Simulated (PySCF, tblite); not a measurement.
**C₆H₁₆AlBO: infrared bands, NMR shifts and electronic excitations in gas and solvents**

Aim: compute the infrared bands, NMR shifts and electronic excitations of C₆H₁₆AlBO (`CB(C)[C@H]1CCC[O+]1[AlH3-]`), and see what a dielectric continuum does where one was used.

Computed with tblite 0.8.0 and PySCF 2.14.0, with density-fitted response routines of our own, on a single molecule, in the gas phase or a continuum. Atoms are numbered from 0 throughout.

## (1) The starting structure

25 atoms, charge 0, multiplicity 1; geometry from: force field or distance geometry start.

Bonds of the start (Å): C0–B1 1.57, B1–C2 1.60, B1–C3 1.61, C3–C4 1.55, C4–C5 1.50, C5–C6 1.52, C6–O7 1.40, O7–Al8 1.88, O7–C3 1.42, C0–H9 1.12, C0–H10 1.11, C0–H11 1.10, C2–H12 1.12, C2–H13 1.10, C2–H14 1.11, C3–H15 1.11, C4–H16 1.11, C4–H17 1.11, C5–H18 1.11, C5–H19 1.13, C6–H20 1.11, C6–H21 1.12, Al8–H22 1.59, Al8–H23 1.59, Al8–H24 1.60.

## (2) Geometry optimisation with GFN2-xTB

Job settings and geometry (Å):

```
{"job": {"kind": "relax", "xc": "GFN2-xTB", "basis": "xTB"}, "charge": 0, "multiplicity": 1}
C     -2.408000     1.228900    -0.790700
B     -1.465800     0.086200    -0.257700
C     -1.934800    -1.439000    -0.290200
C      0.007000     0.462600     0.286100
C      0.161200     0.101800     1.788400
C      1.392500    -0.760300     1.828200
C      2.039600    -0.524100     0.478400
O      0.995000    -0.271100    -0.424900
Al     1.625300     0.615600    -1.957700
H     -3.382200     0.799600    -1.133800
H     -2.619300     1.957000     0.022400
H     -1.926900     1.750100    -1.634100
H     -2.861800    -1.549600     0.336500
H     -1.146300    -2.105700     0.095700
H     -2.175100    -1.709800    -1.339700
H      0.146500     1.559200     0.207500
H     -0.704700    -0.442300     2.214200
H      0.319900     1.023500     2.378000
H      1.109700    -1.826700     1.937200
H      2.079400    -0.468800     2.670500
H      2.606900    -1.422700     0.175300
H      2.739700     0.339900     0.577000
H      0.418700     0.837900    -2.969100
H      2.755700    -0.263000    -2.652400
H      2.217000     2.044800    -1.536100
```

Command:

```console
> OMP_NUM_THREADS=1 python probes_run.py task.json out
```

This one command runs all jobs of the session in turn.

Standard output:

```text
step      E/eV     max force
  0    -745.17057    1.982
  1    -745.39997    1.491
  2    -745.54714    0.728
  3    -745.59525    0.494
  4    -745.63197    0.414
  5    -745.65726    0.345
  6    -745.67423    0.342
  7    -745.68520    0.341
  8    -745.69401    0.276
  9    -745.70314    0.312
 10    -745.71380    0.358
 11    -745.72399    0.239
 12    -745.73260    0.224
 13    -745.73956    0.191
 14    -745.74527    0.244
 15    -745.74900    0.147
 16    -745.75098    0.100
 17    -745.75245    0.088
 18    -745.75411    0.137
 19    -745.75597    0.125
 20    -745.75777    0.134
 21    -745.75934    0.108
 22    -745.76075    0.086
 23    -745.76209    0.087
 24    -745.76338    0.097
 25    -745.76477    0.097
 26    -745.76665    0.121
 27    -745.76949    0.172
 28    -745.77328    0.174
 29    -745.77713    0.151
 30    -745.78043    0.142
 31    -745.78350    0.154
 32    -745.78721    0.201
 33    -745.79271    0.224
 34    -745.80065    0.245
 35    -745.81076    0.294
 36    -745.82163    0.325
 37    -745.83300    0.288
 38    -745.84414    0.252
 39    -745.84988    0.240
 40    -745.85343    0.205
 41    -745.85812    0.115
 42    -745.86210    0.091
 43    -745.86577    0.108
 44    -745.86962    0.116
 45    -745.87272    0.104
 46    -745.87567    0.086
 47    -745.87835    0.105
 48    -745.88042    0.082
 49    -745.88176    0.077
 50    -745.88293    0.061
 51    -745.88428    0.073
 52    -745.88564    0.071
 53    -745.88664    0.080
 54    -745.88733    0.086
 55    -745.88801    0.078
 56    -745.88884    0.061
 57    -745.88960    0.054
 58    -745.89010    0.047
 59    -745.89046    0.042
 60    -745.89085    0.049
 61    -745.89131    0.045
 62    -745.89178    0.041
 63    -745.89219    0.040
 64    -745.89254    0.045
 65    -745.89285    0.035
 66    -745.89312    0.042
 67    -745.89334    0.038
 68    -745.89356    0.040
 69    -745.89382    0.043
 70    -745.89412    0.038
 71    -745.89445    0.047
 72    -745.89483    0.044
 73    -745.89530    0.060
 74    -745.89587    0.066
 75    -745.89647    0.055
 76    -745.89711    0.060
 77    -745.89786    0.070
 78    -745.89879    0.078
 79    -745.89994    0.077
 80    -745.90123    0.094
 81    -745.90248    0.085
 82    -745.90355    0.060
 83    -745.90445    0.062
 84    -745.90539    0.079
 85    -745.90657    0.102
 86    -745.90612    0.202
 87    -745.90947    0.106
 88    -745.91122    0.088
 89    -745.91526    0.085
 90    -745.91637    0.088
 91    -745.91897    0.105
 92    -745.92094    0.094
 93    -745.92322    0.122
 94    -745.92463    0.133
 95    -745.92693    0.102
 96    -745.92906    0.132
 97    -745.93127    0.107
 98    -745.93284    0.110
 99    -745.93471    0.084
100    -745.93574    0.097
101    -745.93711    0.085
102    -745.93850    0.077
103    -745.94234    0.071
104    -745.94415    0.073
105    -745.94736    0.121
106    -745.94958    0.127
107    -745.95220    0.125
108    -745.95557    0.097
109    -745.95923    0.091
110    -745.96170    0.125
111    -745.96535    0.126
112    -745.96860    0.124
113    -745.96732    0.443
114    -745.97447    0.140
115    -745.97686    0.108
116    -745.98244    0.133
117    -745.98385    0.111
118    -745.98787    0.103
119    -745.98983    0.113
120    -745.99241    0.120
121    -745.99587    0.115
122    -746.00137    0.145
123    -746.00729    0.148
124    -746.01177    0.159
125    -746.01552    0.137
126    -746.01810    0.115
127    -746.02158    0.103
128    -746.02384    0.078
129    -746.02530    0.062
130    -746.02619    0.061
131    -746.02701    0.047
132    -746.02771    0.066
133    -746.02828    0.071
134    -746.02870    0.042
135    -746.02903    0.039
136    -746.02934    0.035
137    -746.02966    0.044
138    -746.02998    0.037
139    -746.03028    0.029
140    -746.03052    0.027
141    -746.03072    0.030
142    -746.03089    0.028
143    -746.03108    0.031
144    -746.03131    0.033
145    -746.03163    0.038
146    -746.03204    0.050
147    -746.03250    0.046
148    -746.03293    0.037
149    -746.03331    0.039
150    -746.03367    0.036
151    -746.03406    0.037
152    -746.03450    0.041
153    -746.03500    0.051
154    -746.03557    0.060
155    -746.03619    0.058
156    -746.03672    0.044
157    -746.03710    0.035
158    -746.03740    0.044
159    -746.03770    0.046
160    -746.03803    0.039
161    -746.03833    0.031
162    -746.03856    0.026
163    -746.03873    0.026
164    -746.03889    0.024
165    -746.03903    0.022
166    -746.03918    0.025
167    -746.03931    0.029
168    -746.03944    0.028
169    -746.03958    0.030
170    -746.03973    0.026
171    -746.03993    0.030
172    -746.04016    0.027
173    -746.04041    0.025
174    -746.04064    0.028
175    -746.04082    0.025
176    -746.04099    0.026
177    -746.04113    0.024
178    -746.04125    0.024
179    -746.04135    0.026
180    -746.04143    0.024
181    -746.04149    0.015
182    -746.04154    0.013
183    -746.04158    0.012
184    -746.04162    0.013
185    -746.04168    0.015
186    -746.04176    0.018
187    -746.04186    0.021
188    -746.04198    0.027
189    -746.04211    0.029
190    -746.04225    0.028
191    -746.04242    0.025
192    -746.04260    0.023
193    -746.04279    0.028
194    -746.04295    0.028
195    -746.04308    0.022
196    -746.04318    0.016
197    -746.04323    0.030
198    -746.04328    0.015
199    -746.04332    0.013
200    -746.04337    0.013
201    -746.04340    0.013
202    -746.04345    0.016
203    -746.04350    0.015
204    -746.04353    0.011
205    -746.04357    0.013
206    -746.04361    0.015
207    -746.04365    0.015
208    -746.04370    0.012
209    -746.04374    0.013
210    -746.04379    0.013
211    -746.04382    0.010
212    -746.04385    0.011
213    -746.04388    0.012
214    -746.04390    0.013
215    -746.04393    0.010
```

Relaxation path: (not every step is listed)

```tsv
step	energy from step 0 (eV)	largest force (eV/Å)
0	0.0000	1.9825
1	-0.2294	1.4906
2	-0.3766	0.7282
3	-0.4247	0.4941
4	-0.4614	0.4139
5	-0.4867	0.3449
6	-0.5037	0.3425
7	-0.5146	0.3406
8	-0.5234	0.2758
28	-0.6027	0.1740
48	-0.7098	0.0820
68	-0.7230	0.0399
88	-0.7406	0.0875
108	-0.7850	0.0973
128	-0.8533	0.0783
148	-0.8624	0.0370
168	-0.8689	0.0279
188	-0.8714	0.0267
208	-0.8731	0.0124
210	-0.8732	0.0125
211	-0.8732	0.0105
212	-0.8733	0.0106
213	-0.8733	0.0116
214	-0.8733	0.0131
215	-0.8734	0.0101
```

Close pairs (by a distance rule), those that changed most:

```tsv
bond	before (Å)	after (Å)	change (Å)
C5–H19	1.125	1.088	-0.038
O7–Al8	1.880	1.844	-0.036
C2–H12	1.124	1.091	-0.034
C0–H9	1.119	1.087	-0.032
B1–C2	1.596	1.566	-0.030
Al8–H24	1.603	1.575	-0.028
C4–C5	1.504	1.531	+0.028
C2–H14	1.110	1.086	-0.024
```

The next job starts from the end point, and lists it.

## (3) Vibrational analysis with GFN2-xTB

Job settings and geometry (Å):

```
{"job": {"kind": "ir", "xc": "GFN2-xTB", "basis": "xTB"}, "charge": 0, "multiplicity": 1}
C     -2.577614     1.269212    -0.488538
B     -1.386806     0.256380    -0.349189
C     -1.463418    -1.233195    -0.825222
C     -0.066579     0.751848     0.421908
C      0.053652     0.133686     1.839810
C      1.303047    -0.747309     1.752146
C      2.105258    -0.036550     0.674763
O      1.123325     0.333595    -0.274337
Al     1.505017    -0.066621    -2.033077
H     -3.550320     0.801578    -0.614549
H     -2.640158     1.979469     0.333777
H     -2.399545     1.861832    -1.386811
H     -1.449962    -1.920514     0.021510
H     -0.582577    -1.484792    -1.423503
H     -2.346848    -1.463548    -1.413750
H     -0.017288     1.845474     0.508663
H     -0.831594    -0.439985     2.108422
H      0.188717     0.915159     2.587965
H      1.044067    -1.749084     1.409256
H      1.833971    -0.819568     2.698615
H      2.837402    -0.665799     0.166203
H      2.600976     0.857975     1.070955
H      0.216177     0.609277    -2.651208
H      1.607618    -1.651374    -1.967356
H      2.882549     0.686998    -2.157318
```

Standard output:

```text
mode    cm-1     km/mol
  1      40.9      2.50
  2      56.0      2.74
  3      87.4      2.48
  4      90.8      0.20
  5     101.4      1.56
  6     137.9      1.11
  7     172.3      0.78
  8     208.5      0.41
  9     255.2      0.79
 10     278.5      2.32
 11     294.2      0.59
 12     320.0      1.15
 13     395.3     15.10
 14     419.6      2.96
 15     485.5     35.65
 16     504.3     31.53
 17     596.4      0.69
 18     658.3      0.74
 19     689.7      2.93
 20     723.7      7.14
 21     766.2    587.34
 22     794.9    409.38
 23     811.2    388.45
 24     834.8     23.85
 25     868.1    168.57
 26     875.3     12.54
 27     878.2      5.81
 28     913.9     18.38
 29     964.4     12.47
 30     983.3      0.24
 31     995.0      8.99
 32    1048.5     28.90
 33    1076.1     31.79
 34    1087.4     46.46
 35    1131.0    102.56
 36    1152.9     52.23
 37    1166.3     12.42
 38    1191.2     81.18
 39    1212.2     11.94
 40    1267.7     13.42
 41    1281.4      0.13
 42    1292.5      6.08
 43    1300.8     17.70
 44    1312.9      4.74
 45    1366.3     61.51
 46    1377.3     26.25
 47    1457.6      3.16
 48    1459.1      0.70
 49    1466.0      3.29
 50    1470.5      4.25
 51    1473.1      3.29
 52    1488.7      0.93
 53    1499.1      1.65
 54    1578.9    371.34
 55    1618.7    341.62
 56    1658.4    276.98
 57    2888.6     40.20
 58    2915.2     38.86
 59    2951.2      6.76
 60    2980.1     11.90
 61    2989.4     14.17
 62    2995.4     11.69
 63    2998.8     17.77
 64    3008.8     41.35
 65    3018.8     23.93
 66    3025.6     27.54
 67    3030.7     28.74
 68    3046.0     13.57
 69    3053.5     41.13
```

Which atoms move in the most intense modes:

```tsv
cm⁻¹	km/mol	atoms
766	587.3	H23 37 %, H22 32 %, H24 18 %
795	409.4	H22 58 %, H24 20 %, H23 13 %
811	388.4	H23 47 %, H24 43 %
868	168.6	B1 22 %, H12 17 %, H11 13 %
1131	102.6	B1 48 %, H15 11 %
1579	371.3	H23 93 %
1619	341.6	H22 94 %
1658	277.0	H24 94 %
```

## (4) Optimising the geometry at PBE0-D3(BJ)/def2-SVP

Job settings and geometry (Å):

```
{"job": {"xc": "PBE0", "basis": "def2-SVP", "d3": "d3bj", "grid": 1, "shake": 0.01, "kind": "geom"}, "charge": 0, "multiplicity": 1}
C     -2.557200     1.243660    -0.484360
B     -1.392480     0.251850    -0.351340
C     -1.483620    -1.235510    -0.833870
C     -0.033350     0.754110     0.418380
C      0.050840     0.127010     1.829260
C      1.299140    -0.742490     1.749760
C      2.114840    -0.038550     0.675010
O      1.138780     0.339050    -0.279390
Al     1.503190    -0.061220    -2.013730
H     -3.553020     0.799140    -0.604530
H     -2.649020     1.976550     0.342600
H     -2.393740     1.862750    -1.380110
H     -1.478240    -1.910300     0.011910
H     -0.599260    -1.482030    -1.416500
H     -2.351300    -1.474310    -1.413490
H     -0.017820     1.859530     0.516140
H     -0.829660    -0.428870     2.106370
H      0.179460     0.921000     2.593790
H      1.041920    -1.756910     1.411550
H      1.809030    -0.812670     2.703530
H      2.821010    -0.665190     0.156560
H      2.608550     0.837630     1.061810
H      0.223270     0.620840    -2.672790
H      1.602640    -1.648090    -1.973450
H      2.898460     0.675090    -2.153770
```

Standard output:

```text
step   0  E = -579.93663805  max force = 0.037860
step   1  E = -579.94896812  max force = 0.005952
step   2  E = -579.94987206  max force = 0.004755
step   3  E = -579.95081638  max force = 0.004256
step   4  E = -579.95167433  max force = 0.005333
step   5  E = -579.95246766  max force = 0.005305
step   6  E = -579.95380320  max force = 0.007136
step   7  E = -579.95541895  max force = 0.012382
step   8  E = -579.95105485  max force = 0.013863
step   9  E = -579.95868298  max force = 0.018634
step  10  E = -579.95828785  max force = 0.020402
step  11  E = -579.96127913  max force = 0.021316
step  12  E = -579.96088602  max force = 0.011290
step  13  E = -579.96520451  max force = 0.008414
step  14  E = -579.96608273  max force = 0.014490
step  15  E = -579.96769214  max force = 0.005226
step  16  E = -579.96805378  max force = 0.006233
step  17  E = -579.96918413  max force = 0.003505
step  18  E = -579.96944998  max force = 0.003122
step  19  E = -579.96964183  max force = 0.002761
step  20  E = -579.96995836  max force = 0.002496
step  21  E = -579.97078379  max force = 0.005493
step  22  E = -579.97134470  max force = 0.010279
step  23  E = -579.97197449  max force = 0.007362
step  24  E = -579.97277964  max force = 0.004055
step  25  E = -579.97332518  max force = 0.003672
step  26  E = -579.97360153  max force = 0.002542
step  27  E = -579.97381850  max force = 0.001912
step  28  E = -579.97387903  max force = 0.001267
step  29  E = -579.97392384  max force = 0.000799
step  30  E = -579.97396571  max force = 0.000685
step  31  E = -579.97400409  max force = 0.000811
step  32  E = -579.97401866  max force = 0.000495
step  33  E = -579.97402259  max force = 0.000291
optimisation converged
```

Wall time 17 min (1 thread of Arm Neoverse V2, shared host); peak memory 1.1 GiB.

The steps of the relaxation: (not every step is listed) (the energy doesn't fall at every step)

```tsv
step	energy from step 0 (eV)	largest force component (eV/Å)
0	0.0000	1.9468
1	-0.3355	0.3061
2	-0.3601	0.2445
3	-0.3858	0.2189
4	-0.4092	0.2742
5	-0.4307	0.2728
6	-0.4671	0.3669
7	-0.5111	0.6367
8	-0.3923	0.7129
10	-0.5891	1.0491
12	-0.6598	0.5806
14	-0.8012	0.7451
16	-0.8549	0.3205
18	-0.8929	0.1605
20	-0.9067	0.1283
22	-0.9444	0.5286
24	-0.9835	0.2085
26	-1.0058	0.1307
28	-1.0134	0.0652
29	-1.0146	0.0411
30	-1.0157	0.0352
31	-1.0168	0.0417
32	-1.0172	0.0255
33	-1.0173	0.0150
```

Distances of close pairs at the start and the end, largest changes first:

```tsv
bond	before (Å)	after (Å)	change (Å)
B1–H22	2.852	1.355	-1.497
Al8–H22	1.593	1.701	+0.108
C3–O7	1.426	1.501	+0.075
C0–B1	1.536	1.609	+0.073
O7–Al8	1.817	1.886	+0.069
B1–C2	1.566	1.617	+0.051
C2–H14	1.070	1.102	+0.032
C6–H21	1.078	1.102	+0.025
```

The end geometry stands in the next job.

```tsv
at the end point	value
point group (found at 0.08 Å tolerance)	C1
rotational constants (GHz, main isotopes)	1.596, 1.284, 0.934
dipole moment (D)	4.01
```

[end of part 1 of 3]
